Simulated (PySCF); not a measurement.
# CH6F2Ge2: NMR shifts at several levels of theory, part 2 of 2

PySCF 2.14.0. Atoms count from 0. The steps go on from the part before.

### Step 9. Shielding tensors: wB97X-D/pcSseg-1

Job settings and geometry (Å):

```
{"job": {"kind": "nmr", "xc": "wB97X-D", "basis": "pcSseg-1", "pop": false}, "charge": 0, "multiplicity": 1}
F      2.032389    -0.149466    -1.664345
Ge     1.525066    -0.657861    -0.070569
C      0.148255     0.638999     0.470092
F      0.119296     0.675168     1.860410
Ge    -1.658323     0.213458    -0.203776
H      2.752491    -0.581732     0.849339
H      0.977787    -2.085866    -0.230210
H      0.459889     1.628639     0.092279
H     -1.591909     0.143086    -1.739607
H     -2.651144     1.295555     0.248830
H     -2.075828    -1.152432     0.365545
```

Level: GIAO wB97X-D/pcSseg-1 NMR shielding, non-relativistic, gas phase.

Output:

```text
coarse grid: 45448 points
cycle   1  E = -4394.8571021032  dE = -1.194e+00  |g| = 1.361e+00  |ddm| = 3.076e+00
cycle   2  E = -4394.7942502341  dE =  6.285e-02  |g| = 1.474e+00  |ddm| = 1.343e+00
cycle   3  E = -4395.0241267771  dE = -2.299e-01  |g| = 1.556e-01  |ddm| = 7.656e-01
cycle   4  E = -4395.0271156183  dE = -2.989e-03  |g| = 6.251e-02  |ddm| = 9.820e-02
cycle   5  E = -4395.0275219738  dE = -4.064e-04  |g| = 5.283e-03  |ddm| = 3.122e-02
cycle   6  E = -4395.0275294117  dE = -7.438e-06  |g| = 3.374e-03  |ddm| = 9.803e-03
cycle   7  E = -4395.0275310306  dE = -1.619e-06  |g| = 7.563e-04  |ddm| = 2.474e-03
final grid: 92728 points
cycle   8  E = -4395.0269178294  dE = -1.339e-06  |g| = 8.809e-04  |ddm| = 2.693e-03
cycle   9  E = -4395.0269178148  dE =  1.462e-08  |g| = 1.011e-03  |ddm| = 9.602e-04
cycle  10  E = -4395.0269179470  dE = -1.322e-07  |g| = 6.339e-05  |ddm| = 4.705e-04
cycle  11  E = -4395.0269179482  dE = -1.213e-09  |g| = 3.988e-05  |ddm| = 9.377e-05
cycle  12  E = -4395.0269179485  dE = -2.356e-10  |g| = 8.361e-06  |ddm| = 3.262e-05
converged SCF energy = -4395.0269179485

GIAO shielding tensors (ppm)
atom      isotropic    diamagn.    paramagn.     s11        s22        s33       span
  0 F      422.465     476.043     -53.577    393.981    414.067    459.348     65.367
  1 Ge    1312.759    2754.281   -1441.521   1223.580   1270.220   1444.478    220.897
  2 C      104.847     252.753    -147.907     50.943     74.587    189.011    138.068
  3 F      477.211     475.458       1.754    428.750    481.845    521.039     92.289
  4 Ge    1551.757    2755.492   -1203.735   1460.161   1550.654   1644.456    184.295
  5 H       25.862      27.110      -1.248     19.926     21.153     36.506     16.581
  6 H       26.033      27.909      -1.876     20.215     22.201     35.683     15.468
  7 H       26.155      30.719      -4.565     24.819     25.498     28.147      3.328
  8 H       27.245      28.451      -1.205     20.672     23.250     37.813     17.141
  9 H       27.051      27.765      -0.714     20.707     22.043     38.405     17.699
 10 H       27.291      28.481      -1.189     21.060     23.262     37.553     16.493
```

It took 27 s on 1 thread of Arm Neoverse V2, shared host; peak memory 0.97 GiB.

In short: δ C2 79.7, F0 -235.3, F3 -290.1, Ge1 17, H5 5.52, H6 5.35 ppm.

### Step 10. NMR shieldings: LC-wPBE/pcSseg-1

Settings changed since step 9:

```diff
@@ -1,2 +1,2 @@
-{"job": {"kind": "nmr", "xc": "wB97X-D", "basis": "pcSseg-1", "pop": false}, "charge": 0, "multiplicity": 1}
+{"job": {"kind": "nmr", "xc": "LC-wPBE", "basis": "pcSseg-1", "pop": false}, "charge": 0, "multiplicity": 1}
 F      2.032389    -0.149466    -1.664345
```

Level: GIAO LC-wPBE/pcSseg-1 NMR shielding, non-relativistic, gas phase.

Output:

```text
coarse grid: 45448 points
cycle   1  E = -4394.0987690865  dE = -1.193e+00  |g| = 1.489e+00  |ddm| = 3.081e+00
cycle   2  E = -4394.0716567681  dE =  2.711e-02  |g| = 1.514e+00  |ddm| = 1.343e+00
cycle   3  E = -4394.2920628560  dE = -2.204e-01  |g| = 1.393e-01  |ddm| = 7.250e-01
cycle   4  E = -4394.2944647446  dE = -2.402e-03  |g| = 6.042e-02  |ddm| = 9.091e-02
cycle   5  E = -4394.2948737787  dE = -4.090e-04  |g| = 7.366e-03  |ddm| = 3.492e-02
cycle   6  E = -4394.2948920296  dE = -1.825e-05  |g| = 3.230e-03  |ddm| = 1.520e-02
cycle   7  E = -4394.2948936212  dE = -1.592e-06  |g| = 8.939e-04  |ddm| = 2.828e-03
final grid: 92728 points
cycle   8  E = -4394.2947399254  dE = -2.507e-07  |g| = 9.611e-04  |ddm| = 1.574e-03
cycle   9  E = -4394.2947399322  dE = -6.830e-09  |g| = 1.004e-03  |ddm| = 8.906e-04
cycle  10  E = -4394.2947400394  dE = -1.071e-07  |g| = 5.987e-05  |ddm| = 4.135e-04
cycle  11  E = -4394.2947400509  dE = -1.150e-08  |g| = 3.613e-05  |ddm| = 1.075e-04
cycle  12  E = -4394.2947400515  dE = -6.003e-10  |g| = 7.641e-06  |ddm| = 6.837e-05
converged SCF energy = -4394.2947400515

GIAO shielding tensors (ppm)
atom      isotropic    diamagn.    paramagn.     s11        s22        s33       span
  0 F      430.955     475.489     -44.534    398.494    424.901    469.470     70.976
  1 Ge    1309.170    2754.202   -1445.032   1214.641   1264.153   1448.716    234.075
  2 C      109.833     253.052    -143.219     55.324     77.983    196.192    140.868
  3 F      486.372     475.409      10.963    434.404    492.290    532.422     98.019
  4 Ge    1556.899    2755.232   -1198.333   1467.389   1555.331   1647.977    180.588
  5 H       25.852      27.014      -1.162     19.864     21.106     36.585     16.721
  6 H       26.013      27.840      -1.826     20.133     22.168     35.739     15.606
  7 H       26.141      30.910      -4.769     24.789     25.334     28.300      3.511
  8 H       27.217      28.371      -1.154     20.544     23.152     37.955     17.411
  9 H       27.029      27.649      -0.620     20.624     21.935     38.528     17.903
 10 H       27.246      28.374      -1.128     20.924     23.154     37.659     16.735
```

Run time: 32 s. Hardware: 1 thread of Arm Neoverse V2, shared host; peak memory 0.86 GiB.

Key values: δ C2 78.7, F0 -225.1, F3 -280.5, Ge1 31, H5 5.47, H6 5.31 ppm.

### Step 11. NMR shieldings: PBE0/STO-3G

Settings changed since step 10:

```diff
@@ -1,2 +1,2 @@
-{"job": {"kind": "nmr", "xc": "LC-wPBE", "basis": "pcSseg-1", "pop": false}, "charge": 0, "multiplicity": 1}
+{"job": {"kind": "nmr", "xc": "PBE0", "basis": "STO-3G", "pop": true}, "charge": 0, "multiplicity": 1}
 F      2.032389    -0.149466    -1.664345
```

Level: GIAO PBE0/STO-3G NMR shielding, non-relativistic, gas phase.

Output:

```text
coarse grid: 45448 points
cycle   1  E = -4343.3470653614  dE = -4.600e+00  |g| = 5.998e-01  |ddm| = 3.824e+00
cycle   2  E = -4343.4327983512  dE = -8.573e-02  |g| = 4.440e-01  |ddm| = 1.988e+00
cycle   3  E = -4343.5048721837  dE = -7.207e-02  |g| = 8.838e-02  |ddm| = 8.820e-01
cycle   4  E = -4343.5077648878  dE = -2.893e-03  |g| = 2.018e-02  |ddm| = 1.742e-01
cycle   5  E = -4343.5079012395  dE = -1.364e-04  |g| = 5.238e-03  |ddm| = 3.579e-02
cycle   6  E = -4343.5079103559  dE = -9.116e-06  |g| = 1.201e-03  |ddm| = 8.937e-03
final grid: 92728 points
cycle   7  E = -4343.5077409938  dE = -1.686e-08  |g| = 1.230e-03  |ddm| = 3.749e-03
cycle   8  E = -4343.5077409321  dE =  6.172e-08  |g| = 1.312e-03  |ddm| = 3.788e-03
cycle   9  E = -4343.5077415379  dE = -6.059e-07  |g| = 5.882e-05  |ddm| = 1.931e-03
cycle  10  E = -4343.5077415392  dE = -1.227e-09  |g| = 8.657e-06  |ddm| = 1.038e-04
cycle  11  E = -4343.5077415392  dE = -4.275e-11  |g| = 1.906e-06  |ddm| = 1.852e-05
converged SCF energy = -4343.5077415392

GIAO shielding tensors (ppm)
atom      isotropic    diamagn.    paramagn.     s11        s22        s33       span
  0 F      574.179     453.096     121.082    371.098    649.623    701.815    330.717
  1 Ge    2016.476    2732.161    -715.684   1894.257   1936.741   2218.430    324.174
  2 C      193.545     247.703     -54.158    149.402    165.324    265.908    116.506
  3 F      477.397     454.311      23.086    428.991    478.628    524.572     95.581
  4 Ge    2170.997    2730.420    -559.424   2101.478   2169.171   2242.341    140.863
  5 H       29.993      30.702      -0.709     23.848     25.447     40.684     16.835
  6 H       30.292      32.110      -1.818     24.010     27.113     39.754     15.745
  7 H       30.602      30.919      -0.317     25.975     29.155     36.676     10.701
  8 H       30.845      31.635      -0.790     24.267     27.142     41.126     16.858
  9 H       30.672      30.533       0.138     24.240     25.727     42.048     17.808
 10 H       30.688      31.722      -1.034     24.137     26.897     41.030     16.893
```

Wall time 5.5 s (1 thread of Arm Neoverse V2, shared host); peak memory 0.45 GiB.

This run: δ C2 41.1, F3 -173.0, F0 -269.8, Ge1 36, H5 2.61, H6 2.31 ppm.

### Step 12. NMR shieldings: PBE0/6-31G

Settings changed since step 11:

```diff
@@ -1,2 +1,2 @@
-{"job": {"kind": "nmr", "xc": "PBE0", "basis": "STO-3G", "pop": true}, "charge": 0, "multiplicity": 1}
+{"job": {"kind": "nmr", "xc": "PBE0", "basis": "6-31G", "pop": true}, "charge": 0, "multiplicity": 1}
 F      2.032389    -0.149466    -1.664345
```

With the program's defaults for keys left out, this is: GIAO PBE0/6-31G NMR shielding, non-relativistic, gas phase.

Output:

```text
coarse grid: 45448 points
cycle   1  E = -4393.7753122898  dE = -9.310e-01  |g| = 7.208e-01  |ddm| = 3.036e+00
cycle   2  E = -4393.6004806447  dE =  1.748e-01  |g| = 1.270e+00  |ddm| = 1.857e+00
cycle   3  E = -4393.8715270471  dE = -2.710e-01  |g| = 7.994e-02  |ddm| = 1.192e+00
cycle   4  E = -4393.8724584518  dE = -9.314e-04  |g| = 4.800e-02  |ddm| = 1.265e-01
cycle   5  E = -4393.8728578287  dE = -3.994e-04  |g| = 5.156e-03  |ddm| = 3.817e-02
cycle   6  E = -4393.8728636050  dE = -5.776e-06  |g| = 2.467e-03  |ddm| = 6.900e-03
final grid: 92728 points
cycle   7  E = -4393.8728711506  dE =  1.403e-06  |g| = 3.597e-03  |ddm| = 5.592e-03
cycle   8  E = -4393.8728679657  dE =  3.185e-06  |g| = 5.317e-03  |ddm| = 7.474e-03
cycle   9  E = -4393.8728740211  dE = -6.055e-06  |g| = 2.500e-04  |ddm| = 4.342e-03
cycle  10  E = -4393.8728740333  dE = -1.223e-08  |g| = 1.037e-05  |ddm| = 2.428e-04
cycle  11  E = -4393.8728740333  dE =  9.095e-13  |g| = 6.408e-06  |ddm| = 1.742e-05
converged SCF energy = -4393.8728740333

GIAO shielding tensors (ppm)
atom      isotropic    diamagn.    paramagn.     s11        s22        s33       span
  0 F      431.803     468.145     -36.342    382.153    418.812    494.443    112.291
  1 Ge    1635.068    2748.316   -1113.248   1552.458   1588.750   1763.996    211.539
  2 C      124.025     249.650    -125.625     72.925     99.012    200.139    127.213
  3 F      466.070     469.495      -3.426    439.012    463.449    495.749     56.737
  4 Ge    1844.214    2749.781    -905.566   1777.438   1846.621   1908.583    131.145
  5 H       26.604      28.057      -1.453     20.400     21.963     37.450     17.050
  6 H       26.854      28.602      -1.748     20.807     23.065     36.692     15.885
  7 H       27.655      29.796      -2.141     25.948     26.392     30.626      4.679
  8 H       28.346      28.800      -0.454     21.623     24.654     38.760     17.137
  9 H       28.081      28.453      -0.373     21.495     23.329     39.417     17.922
 10 H       28.294      29.087      -0.792     21.899     24.500     38.484     16.585
```

Wall time 11 s (1 thread of Arm Neoverse V2, shared host); peak memory 0.63 GiB.

Key values: δ C2 75.5, F0 -254.4, F3 -288.7, Ge1 61, H5 6.01, H6 5.76 ppm.

### Step 13. Side by side: NMR shifts

Shifts (ppm) of some atoms, chosen among heavy atoms and hydrogens apart, with basis size and wall time:

```csv
run,C2,H5,H6,F0,F3,Ge1,Ge4,functions,time
PBE0/pcSseg-1,80.9,5.59,5.40,-242.9,-294.0,15,-223,163,20 s
mPW1PW91/pcSseg-1,81.1,5.57,5.38,-242.0,-292.9,15,-221,163,20 s
WP04/pcSseg-1,87.3,4.99,4.82,-230.8,-278.4,-22,-208,163,20 s
B97-2/pcSseg-1,80.8,5.52,5.34,-238.9,-289.0,7,-220,163,20 s
BHandHLYP/pcSseg-1,77.8,5.39,5.19,-228.3,-281.8,1,-213,163,19 s
CAM-B3LYP/pcSseg-1,82.8,5.56,5.37,-233.9,-287.9,15,-228,163,27 s
wB97X-D/pcSseg-1,79.7,5.52,5.35,-235.3,-290.1,17,-222,163,27 s
LC-wPBE/pcSseg-1,78.7,5.47,5.31,-225.1,-280.5,31,-217,163,32 s
PBE0/STO-3G,41.1,2.61,2.31,-269.8,-173.0,36,-119,57,5.5 s
PBE0/6-31G,75.5,6.01,5.76,-254.4,-288.7,61,-148,93,11 s
```

### Step 14. Outcome

This closing draws on all 2 parts.

```
                                                              quantity                                             value
                                                           point group                                                C1
                                  rotational constants (main isotopes)                              3.24, 0.95, 0.80 GHz
                                13C shifts against TMS (PBE0/pcSseg-1)                                          80.9 ppm
1H shifts against TMS (PBE0/pcSseg-1, means over atoms taken as alike)                        5.59, 5.40, 5.32, 4.21 ppm
                              19F shifts against CFCl3 (PBE0/pcSseg-1)                                -242.9, -294.0 ppm
                             73Ge shifts against GeMe4 (PBE0/pcSseg-1)                                      15, -223 ppm
                                              range of the shift of F3                              -294.0 to -173.0 ppm
                                         property runs in this session  10, of which 0 failed and 1 gave unsound results
```

In words: Single values in the summary come from the first run of each kind that ended normally (PBE0/pcSseg-1), which need not be the best level. The optimisation took 6 steps and gained 0.186 eV; among the close pairs (by a distance rule), Ge4–H8 changed most, from 1.461 to 1.539 Å. At PBE0/pcSseg-1: Shielding is most anisotropic at Ge1 (span 220 ppm, paramagnetic term -1439 ppm). In ppm, F3 moves most: its shift spreads over 121.0 ppm, from -294.0 (PBE0/pcSseg-1) to -173.0 (PBE0/STO-3G). A minimal basis is unusable for shieldings, so that end is no result. Most of that comes from the computed reference, not from the atom's own shielding. Spin-orbit coupling is left out, which matters for shieldings and couplings at and beside the heavy atoms.
